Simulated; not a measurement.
Predict the output of the script below (the Python package of the program (0.2.0)).

`ch6asno.py`:
```python
"""Response of CH6AsNO to a pair of distant point charges."""

import dft as az
from ase import Atoms
import numpy as np


def main() -> None:
    atoms = Atoms(["N", "C", "As", "O", "H", "H", "H", "H", "H", "H"], positions=[
        [-0.1375, 1.532, 0.8126],
        [-0.2718, 0.1312, 0.6179],
        [1.164, -0.471, -0.5679],
        [0.5341, -2.1373, -0.7358],
        [-0.3894, 2.0219, -0.1372],
        [-0.9553, 1.875, 1.4492],
        [-0.1402, -0.3687, 1.6067],
        [-1.2084, -0.1245, 0.1617],
        [0.48, 0.0748, -1.7948],
        [1.0077, -2.5846, -1.4095],
    ])
    mol = az.Crystal.molecule_from_ase(atoms)

    model = (
        mol.calculation()
        .basis(gaussian="def2-SVP")
        .functional("CAM-B3LYP")
        .forces()
    )
    # charges +q and -q at -R and +R make a nearly even field 2 k q / R^2 at the centre
    centre = np.mean([site.position_ang for site in mol.cartesian_sites], axis=0)
    field = 2 * 14.399645 * 4.0 / 30.0 ** 2


    def dipole(axis, sign):
        arm = 30.0 * np.eye(3)[axis]
        pair = [{"charge": sign * 4.0, "position_ang": (centre - arm).tolist()}, {"charge": -sign * 4.0, "position_ang": (centre + arm).tolist()}]
        deck = model.input().set(az.key.basis.gaussian.point_charges, pair)
        return np.array(az.Session.from_dict(deck).plan().execute().report["charge_distribution"]["dipole_moment_e_ang"])


    print(f"field {field:.4f} V/A")
    alpha = np.array([(dipole(axis, 1) - dipole(axis, -1)) / (2 * field) * 14.399645 for axis in range(3)])
    print("polarisability tensor (A^3)")
    print(np.array2string(alpha, precision=3, suppress_small=True))
    print(f"mean {np.trace(alpha) / 3:.3f} A^3 = {np.trace(alpha) / 3 / 0.14818471:.2f} bohr^3")


if __name__ == "__main__":
    main()
```

`python ch6asno.py` gives:
```text
field 0.1280 V/A
polarisability tensor (A^3)
[[ 6.252 -0.999 -0.839]
 [-1.005  7.587  0.529]
 [-0.837  0.511  7.347]]
mean 7.062 A^3 = 47.66 bohr^3
```

The geometry is a force-field or estimated start, not a minimum of this method, and the basis set is short of its limit. The field of two point charges is only nearly even. Without diffuse functions polarisabilities are unreliable, as a rule too low, and they change with the bond lengths of this unrelaxed start. Timing: 36 s on 1 thread of Arm Neoverse V1 (shared host), peak memory 0.32 GiB.

(Lines on the test bed's own set-up are left out of the output.)
